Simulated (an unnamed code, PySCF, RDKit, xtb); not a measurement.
# Solving C2H2BrF, step by step, part 2 of 2

Only the formula C2H2BrF is given. Aim: find the structure of lowest free energy at 298.15 K, then its properties.

xtb, the unnamed code and PySCF; isolated molecules.

## Step 13: Frequencies after a tight-binding relaxation (GFN2-xTB)

Input file start.xyz:

```xyz
6
c899a
C     -1.226762     0.612462    -0.223618
C      0.055725     0.499788     0.105693
Br     1.498965     1.102613    -0.961851
F      0.466271    -0.056756     1.237219
H     -1.524133     1.076005    -1.162211
H     -1.986691     0.232281     0.462197
```

The run is started by

```
xtb start.xyz --gfn 2 --ohess tight
```

Standard output, cut to the lines that bear on the results:

```text
* xtb version 6.7.1
[...]
          :  # basis functions                  24          :
[...]
          :  # electrons                        24          :
[...]
          :  Hamiltonian                  GFN2-xTB          :
[...]
          :  net charge                          0          :
          :  unpaired electrons                  0          :
[...]
   *** convergence criteria satisfied after 12 iterations ***
[...]
   *** GEOMETRY OPTIMIZATION CONVERGED AFTER 7 ITERATIONS ***
[...]
   *** convergence criteria satisfied after 3 iterations ***
[...]
         ::                     SUMMARY                     ::
         :::::::::::::::::::::::::::::::::::::::::::::::::::::
         :: total energy             -14.076395999037 Eh    ::
         :: gradient norm              0.000068219002 Eh/a0 ::
         :: HOMO-LUMO gap              4.559519354971 eV    ::
         ::.................................................::
         :: SCC energy               -14.186959746558 Eh    ::
         :: -> isotropic ES            0.013991496160 Eh    ::
         :: -> anisotropic ES          0.001284478112 Eh    ::
         :: -> anisotropic XC         -0.001312505497 Eh    ::
         :: -> dispersion             -0.002916591702 Eh    ::
         :: repulsion energy           0.110563747521 Eh    ::
         :: add. restraining           0.000000000000 Eh    ::
         :: total charge              -0.000000000000 e     ::
         :::::::::::::::::::::::::::::::::::::::::::::::::::::
[...]
        12        2.0000           -0.4264219             -11.6035 (HOMO)
        13                         -0.2588627              -7.0440 (LUMO)
[...]
     #   Z          covCN         q      C6AA      α(0)
     1   6 C        2.906    -0.120    31.042     9.136
     2   6 C        2.683     0.235    23.076     7.861
     3  35 Br       1.058    -0.110   188.067    22.112
     4   9 F        0.856    -0.183    11.055     3.928
     5   1 H        0.926     0.088     1.896     2.153
     6   1 H        0.926     0.090     1.881     2.145
[...]
          | TOTAL ENERGY              -14.076395999050 Eh   |
          | TOTAL ENTHALPY            -14.037881711947 Eh   |
          | TOTAL FREE ENERGY         -14.071575204437 Eh   |
          | GRADIENT NORM               0.000068097426 Eh/α |
[...]
```

## Step 14: Electronic excitations (TD-B3LYP/def2-SVPD)

An in-house driver calls PySCF's response routines at TD-B3LYP/def2-SVPD; it has no typed input.

Standard output:

```text
coarse grid: 27936 points
cycle   1  E = -2750.9172560580  dE = -6.141e-01  |g| = 5.312e-01  |ddm| = 3.453e+00
cycle   2  E = -2750.8041392807  dE =  1.131e-01  |g| = 8.904e-01  |ddm| = 1.472e+00
cycle   3  E = -2750.9723246858  dE = -1.682e-01  |g| = 9.202e-02  |ddm| = 1.019e+00
cycle   4  E = -2750.9740365058  dE = -1.712e-03  |g| = 4.562e-02  |ddm| = 1.671e-01
cycle   5  E = -2750.9744633849  dE = -4.269e-04  |g| = 9.667e-03  |ddm| = 5.042e-02
cycle   6  E = -2750.9744781488  dE = -1.476e-05  |g| = 3.588e-03  |ddm| = 1.680e-02
cycle   7  E = -2750.9744816403  dE = -3.492e-06  |g| = 5.763e-04  |ddm| = 4.991e-03
final grid: 57840 points
cycle   8  E = -2750.9744718890  dE =  5.293e-08  |g| = 7.955e-04  |ddm| = 2.934e-03
cycle   9  E = -2750.9744716834  dE =  2.056e-07  |g| = 1.222e-03  |ddm| = 2.604e-03
cycle  10  E = -2750.9744720347  dE = -3.513e-07  |g| = 1.505e-04  |ddm| = 1.586e-03
cycle  11  E = -2750.9744720404  dE = -5.618e-09  |g| = 2.625e-05  |ddm| = 2.322e-04
cycle  12  E = -2750.9744720405  dE = -1.751e-10  |g| = 5.154e-06  |ddm| = 3.310e-05
converged SCF energy = -2750.9744720405

Static polarisability (au): isotropic 48.726, principal 35.550 45.164 65.464

Singlet excitations
state   eV       nm        f      main configurations
  1   5.4637    226.9   0.00001   H->L 0.99
  2   6.5171    190.2   0.20106   H->L+1 0.77, H-1->L 0.13
  3   6.6514    186.4   0.04793   H-1->L 0.86, H->L+1 0.11
  4   6.7907    182.6   0.00035   H-1->L+1 0.98
  5   6.8593    180.8   0.00000   H->L+2 0.97
  6   7.3877    167.8   0.00171   H-2->L 0.97
  7   7.7569    159.8   0.03981   H->L+3 0.94
  8   7.9824    155.3   0.00350   H->L+4 0.98

Triplet excitations (Tamm-Dancoff, eV): 4.2360 4.9991 5.8813
```

The roots found:

| excited state | energy (eV) | strength |
| --- | --- | --- |
| 1 | 5.464 | 0.0000 |
| 2 | 6.517 | 0.2011 |
| 3 | 6.651 | 0.0479 |
| 4 | 6.791 | 0.0003 |
| 5 | 6.859 | 0.0000 |
| 6 | 7.388 | 0.0017 |
| 7 | 7.757 | 0.0398 |
| 8 | 7.982 | 0.0035 |

## Step 15: NMR shieldings (GIAO PBE0/pcSseg-1)

An in-house driver calls PySCF's response routines at GIAO PBE0/pcSseg-1; it has no typed input.

Standard output:

```text
coarse grid: 27936 points
cycle   1  E = -2750.5339371658  dE = -7.213e-01  |g| = 8.554e-01  |ddm| = 2.332e+00
cycle   2  E = -2750.4492149761  dE =  8.472e-02  |g| = 9.061e-01  |ddm| = 8.059e-01
cycle   3  E = -2750.5821655646  dE = -1.330e-01  |g| = 2.628e-01  |ddm| = 6.732e-01
cycle   4  E = -2750.5974486739  dE = -1.528e-02  |g| = 7.073e-02  |ddm| = 2.144e-01
cycle   5  E = -2750.5982977561  dE = -8.491e-04  |g| = 2.029e-02  |ddm| = 6.315e-02
cycle   6  E = -2750.5983602455  dE = -6.249e-05  |g| = 4.033e-03  |ddm| = 1.515e-02
cycle   7  E = -2750.5983628559  dE = -2.610e-06  |g| = 1.140e-03  |ddm| = 4.564e-03
final grid: 57840 points
cycle   8  E = -2750.5983662178  dE =  2.835e-07  |g| = 1.655e-03  |ddm| = 2.902e-03
cycle   9  E = -2750.5983655951  dE =  6.227e-07  |g| = 2.384e-03  |ddm| = 3.696e-03
cycle  10  E = -2750.5983668894  dE = -1.294e-06  |g| = 1.548e-04  |ddm| = 2.032e-03
cycle  11  E = -2750.5983668936  dE = -4.223e-09  |g| = 1.934e-05  |ddm| = 1.288e-04
cycle  12  E = -2750.5983668937  dE = -8.595e-11  |g| = 5.354e-06  |ddm| = 2.159e-05
converged SCF energy = -2750.5983668937

GIAO shielding tensors (ppm)
atom      isotropic    diamagn.    paramagn.     s11        s22        s33       span
  0 C       81.444     255.646    -174.202    -18.145    118.307    144.169    162.314
  1 C       15.825     245.647    -229.822    -77.137     43.732     80.881    158.017
  2 Br    1924.846    3122.029   -1197.183   1341.678   1502.146   2930.714   1589.036
  3 F      223.844     473.639    -249.794    156.585    254.371    260.577    103.992
  4 H       26.303      28.925      -2.622     23.690     23.837     31.384      7.694
  5 H       26.030      28.897      -2.867     22.450     24.302     31.338      8.887
```

Isotropic shieldings (absolute, not shifts; non-relativistic, which misses 10 ppm and more beside bromine and heavier atoms):

```
atoms  shielding (ppm)
   C1             81.4
   C2             15.8
  Br3           1924.8
   F4            223.8
   H5            26.30
   H6            26.03
```

## Step 16: The cation at the same geometry (PBE0/def2-TZVPD)

Input file input.yaml:

```yaml
crystal:
  periodic: [false, false, false]
  atoms:
    - {symbol: C, position_ang: [-1.226762, 0.612462, -0.223618]}
    - {symbol: C, position_ang: [0.055725, 0.499788, 0.105693]}
    - {symbol: Br, position_ang: [1.498965, 1.102613, -0.961851]}
    - {symbol: F, position_ang: [0.466271, -0.056756, 1.237219]}
    - {symbol: H, position_ang: [-1.524133, 1.076005, -1.162211]}
    - {symbol: H, position_ang: [-1.986691, 0.232281, 0.462197]}
basis:
  gaussian:
    orbitals: def2-TZVPD
total_charge: 1
magnetization:
  spin_polarized: true
  initial_magnetization: 1
hamiltonian:
  xc: {name: PBE0}
```

The run is started by

```
dft run input.yaml --threads 2 --pin off --max-ram 4350MiB --events-out events.jsonl --progress --plain --runs-dir runs
```

Standard output:

```text
Warning: RAYON_NUM_THREADS=2 ignored (pool sized by the plan → 2); use --threads N
[... 2 set-up lines as earlier in the session ...]
  parameter a = 0.25
  parameter kappa = 0.804
  parameter beta = 0.06672455060314922
  exchange = (1 - a)*pbe_x(kappa = kappa, mu = beta*pi^2/3) + a*exact_x
  correlation = pbe_c(beta = beta)
1119 factors; their error is unknown
mean field evaluation 1: about -74833.2388 eV, gradient 5.6e1 eV
mean field evaluation 2: about -74801.9338 eV, gradient 1.0e2 eV
mean field evaluation 4: about -74846.7476 eV, gradient 1.3e1 eV
mean field evaluation 8: about -74847.4749 eV, gradient 1.8e-1 eV
mean field evaluation 16: about -74847.7986 eV, gradient 8.8e-4 eV
mean field -74847.79856808 eV, -2750.6058637169 hartree, gradient 2.1e-5 eV, S^2 0.758934; 2 other end points of the search recorded, 0 dependent functions left out
reference -74847.79859775 eV, -2750.6058648071 hartree; 29, 28 occupied and 160, 161 virtual orbitals, 1119 factors
Total energy: -74847.79859775 eV, -2750.6058648071 hartree
```

Wall time 5.4 s (2 threads of Intel Xeon 6975P-C (Granite Rapids), shared host); peak memory 0.58 GiB.

Difference from the parent: 9.82 eV.

## Step 17: The anion at the same geometry (PBE0/def2-TZVPD)

input.yaml: that of step 16 with these lines changed.

```diff
@@ -1 +1,3 @@
+basis:
+  gaussian: {orbitals: def2-TZVPD}
 crystal:
@@ -9,10 +11,5 @@
     - {symbol: H, position_ang: [-1.986691, 0.232281, 0.462197]}
-basis:
-  gaussian:
-    orbitals: def2-TZVPD
-total_charge: 1
-magnetization:
-  spin_polarized: true
-  initial_magnetization: 1
-hamiltonian:
-  xc: {name: PBE0}
+total_charge: -1
+magnetization: {spin_polarized: true, initial_magnetization: 1}
+hamiltonian: {xc: {name: PBE0}}
+scf: {lower_state_search: "off"}
```

The run is started by

```
dft run input.yaml --threads 2 --pin off --max-ram 4350MiB --events-out events.jsonl --progress --plain --runs-dir runs
```

Standard output, cut to the lines that bear on the results:

```text
Warning: RAYON_NUM_THREADS=2 ignored (pool sized by the plan → 2); use --threads N
[... 2 set-up lines as earlier in the session ...]
[...]
1119 factors; their error is unknown
[...]
a density is far from that of the atoms, so the factors are made again for it
1290 factors; integrals over basis functions are off by at most 6.9e-4 eV
[...]
mean field -74856.79738141 eV, -2750.9365640073 hartree, gradient 5.3e-6 eV, S^2 0.751435; 0 other end points of the search recorded, 0 dependent functions left out
reference -74856.79742788 eV, -2750.9365657150 hartree; 30, 29 occupied and 159, 160 virtual orbitals, 1290 factors
Total energy: -74856.79742788 eV, -2750.9365657150 hartree
Checks for a lower state left out: stability, starts, cluster_reference, orbital_swaps, neighbouring_geometries, increment
```

Wall time 6.6 s (2 threads of Intel Xeon 6975P-C (Granite Rapids), shared host); peak memory 0.52 GiB.

Parent less the species with the added electron: -0.82 eV. The extra electron isn't bound at this geometry, so the number measures the basis, not the molecule.

## Step 18: The triplet at the same geometry (PBE0/def2-TZVPD)

Input file input.yaml:

```yaml
crystal:
  periodic: [false, false, false]
  atoms:
    - symbol: C
      position_ang: [-1.226762, 0.612462, -0.223618]
    - symbol: C
      position_ang: [0.055725, 0.499788, 0.105693]
    - symbol: Br
      position_ang: [1.498965, 1.102613, -0.961851]
    - symbol: F
      position_ang: [0.466271, -0.056756, 1.237219]
    - symbol: H
      position_ang: [-1.524133, 1.076005, -1.162211]
    - symbol: H
      position_ang: [-1.986691, 0.232281, 0.462197]
basis:
  gaussian:
    orbitals: def2-TZVPD
total_charge: 0
magnetization:
  spin_polarized: true
  initial_magnetization: 2
hamiltonian:
  xc: pbe0
```

The run is started by

```
dft run input.yaml --threads 2 --pin off --max-ram 4350MiB --events-out events.jsonl --progress --plain --runs-dir runs
```

Standard output, cut to the lines that bear on the results:

```text
Warning: RAYON_NUM_THREADS=2 ignored (pool sized by the plan → 2); use --threads N
[... 7 set-up lines as earlier in the session ...]
1119 factors; their error is unknown
mean field evaluation 1: about -74840.8668 eV, gradient 4.6e1 eV
mean field evaluation 2: about -74808.0911 eV, gradient 8.4e1 eV
mean field evaluation 4: about -74852.8098 eV, gradient 8.0e0 eV
mean field evaluation 8: about -74853.1626 eV, gradient 1.1e-1 eV
mean field evaluation 16: about -74853.4877 eV, gradient 3.7e-3 eV
mean field -74853.48773759 eV, -2750.8149368401 hartree, gradient 1.1e-5 eV, S^2 2.010030; 2 other end points of the search recorded, 0 dependent functions left out
reference -74853.48778557 eV, -2750.8149386035 hartree; 30, 28 occupied and 159, 161 virtual orbitals, 1119 factors
Total energy: -74853.48778557 eV, -2750.8149386035 hartree
```

It took 5.7 s on 2 threads of Intel Xeon 6975P-C (Granite Rapids), shared host; peak memory 0.58 GiB.

It lies 4.13 eV above the singlet.

## Step 19: Stability of the closed-shell solution (PBE0/def2-SVP)

Input file calc.py:

```python
from pyscf import gto, dft

mol = gto.M(
    atom=[
    ('C', (-1.226762, 0.612462, -0.223618)),
    ('C', (0.055725, 0.499788, 0.105693)),
    ('Br', (1.498965, 1.102613, -0.961851)),
    ('F', (0.466271, -0.056756, 1.237219)),
    ('H', (-1.524133, 1.076005, -1.162211)),
    ('H', (-1.986691, 0.232281, 0.462197)),
],
    max_memory=3100,
    basis='def2-svp',
    verbose=3,
)

mf = dft.RKS(mol)
mf.xc = 'pbe0'
mf = mf.density_fit(auxbasis='def2-universal-jkfit')
mf.grids.level = 3
mf.max_cycle = 100
mf.kernel()
if not mf.converged:
    mf = mf.newton().run(mf.mo_coeff, mf.mo_occ)

etot = mf.e_tot
print('E(%s) = %.9f' % ('PBE0', etot))
mo_i, mo_e, stable_i, stable_e = mf.stability(internal=True, external=True, return_status=True)
print('stable: internal', stable_i, 'external', stable_e)
```

The run is started by

```
OMP_NUM_THREADS=2 python calc.py
```

Standard output:

```text
converged SCF energy = -2750.4444061652
E(PBE0) = -2750.444406165
<class 'pyscf.df.df_jk.DFRKS'> wavefunction is stable in the internal stability analysis
<class 'pyscf.df.df_jk.DFRKS'> wavefunction is stable in the real -> complex stability analysis
<class 'pyscf.df.df_jk.DFRKS'> wavefunction is stable in the RHF/RKS -> UHF/UKS stability analysis
stable: internal True external True
```

## Step 20: Summary of results

The summary covers parts 1 to 2.

| quantity | value |
| --- | --- |
| lowest structure found | C=C(F)Br, singlet, Cs |
| next finalist | F/C=C\Br, singlet, 1.2 kcal/mol higher in G |
| share at equilibrium, among the finalists | 83.6 % |
| funnel | 11 starts, 10 minima at GFN2-xTB, 7 screening runs, 3 relaxed, 3 ranked |
| harmonic wavenumbers, lowest and highest (B3LYP-D3(BJ)/def2-SVP) | 326 and 3292 cm⁻¹ |
| rotational constants, same geometry | 0.3546, 0.1017, 0.07904 cm⁻¹ |
| dipole moment (PBE0/def2-TZVPD) | 1.31 D |
| HOMO energy (PBE0/def2-TZVPD) | -7.61 eV |
| LUMO energy (PBE0/def2-TZVPD) | -0.42 eV |
| HOMO–LUMO gap (PBE0/def2-TZVPD) | 7.19 eV |
| lowest excitation (TD-B3LYP/def2-SVPD) | 5.46 eV (f = 0.000) |
| strongest of the states computed, same level | 6.52 eV (f = 0.201) |
| lowest triplet excitation, same level, Tamm-Dancoff | 4.24 eV |
| vertical ionisation energy | 9.82 eV |
| vertical electron affinity | -0.82 eV (unbound: the value depends on the basis) |
| vertical triplet less singlet | +4.13 eV |

`C=C(F)Br` comes out lowest. Its margin of 1.2 kcal/mol is inside the likely error of CCSD(T)/def2-TZVP with harmonic terms (about 2 kcal/mol), so the order of the first two is not settled. HF/STO-3G, r2SCAN-D4/def2-SVP, B3LYP-D3(BJ)/def2-SVP and MP2/def2-TZVP already put its bonding pattern lowest among the structures in one piece; GFN2-xTB favours the singlet F/C=C/Br; HF/def2-TZVP favours the singlet F/C=C\Br. Lowest found is not proven lowest: the search is finite, and each finalist counts with one conformer. Patterns outside the rules of the enumeration were met only by chance.
